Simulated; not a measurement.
Crystal: BiS.

```
Bi S
1.0
     4.00294    0.00000    0.00000
     0.00000    4.00294    0.00000
     0.00000    0.00000    4.00294
Bi S
1 1
Direct
  0.50000 0.50000 0.50000
  0.00000 0.00000 0.00000
```

The cell was built by a generator and needn't be a form met in nature.

| Quantity | Value |
| --- | --- |
| Program | unnamed code |
| Task | relaxation of cell and atoms |
| Functional | RPBE |
| Dispersion | D3(BJ) |
| Potentials or basis | built-in PAW |
| Cutoff | 420 eV (not typed: the program's choice for these potentials) |
| k mesh | 7 × 7 × 7 |
| Occupations | fermi-dirac, width 0.05 eV |
| Spin | no spin polarisation |

At the start: volume 32.07 Å³/atom.

Q: Where does the relaxation end?

A: It ends after 8 steps and the volume is 17.83 Å³/atom (-44.4 %); space group Pm-3m (No. 221, to 0.05 Å).

Step by step:
```csv
step,energy change (eV),largest force (eV/Å),volume (Å³)
1,0.0000,0.0000,64.14
2,-1.2055,0.0000,55.21
3,-2.3298,0.0000,47.15
4,-3.1412,0.0000,39.91
5,-3.2631,0.0000,33.46
6,-3.3326,0.0000,35.63
7,-3.3326,0.0000,35.67
8,-3.3301,0.0000,35.67
```

Final structure:
```
Bi S
1.0
     3.29180    0.00000    0.00000
     0.00000    3.29180    0.00000
     0.00000    0.00000    3.29180
Bi S
1 1
Cartesian
  1.6459 1.6459 1.6459
  0.0000 0.0000 0.0000
```

Caveat: the volume moved by over 15 %; the plane-wave basis is chosen anew once the cell has moved, so the energies of steps on either side of that aren't comparable; pairwise dispersion overbinds metals, which lowers pressure and volume; the PAW data sets come from PBE, with cores solved anew for the run's functional, which leaves a small shift of forces and pressure.

The RPBE+D3(BJ) cell relaxation behind this (2 atoms in its input) needed 2.6 s on 2 threads of AMD EPYC 9R45 (Zen 5), with a peak memory of 0.4 GiB. Launch command: `dft run input.yaml --threads 2 --pin off --max-ram 5632MiB --backend cpu --events-out ev --progress --plain --runs-dir out`. The host was shared, so the time is rough. The program was a development build.
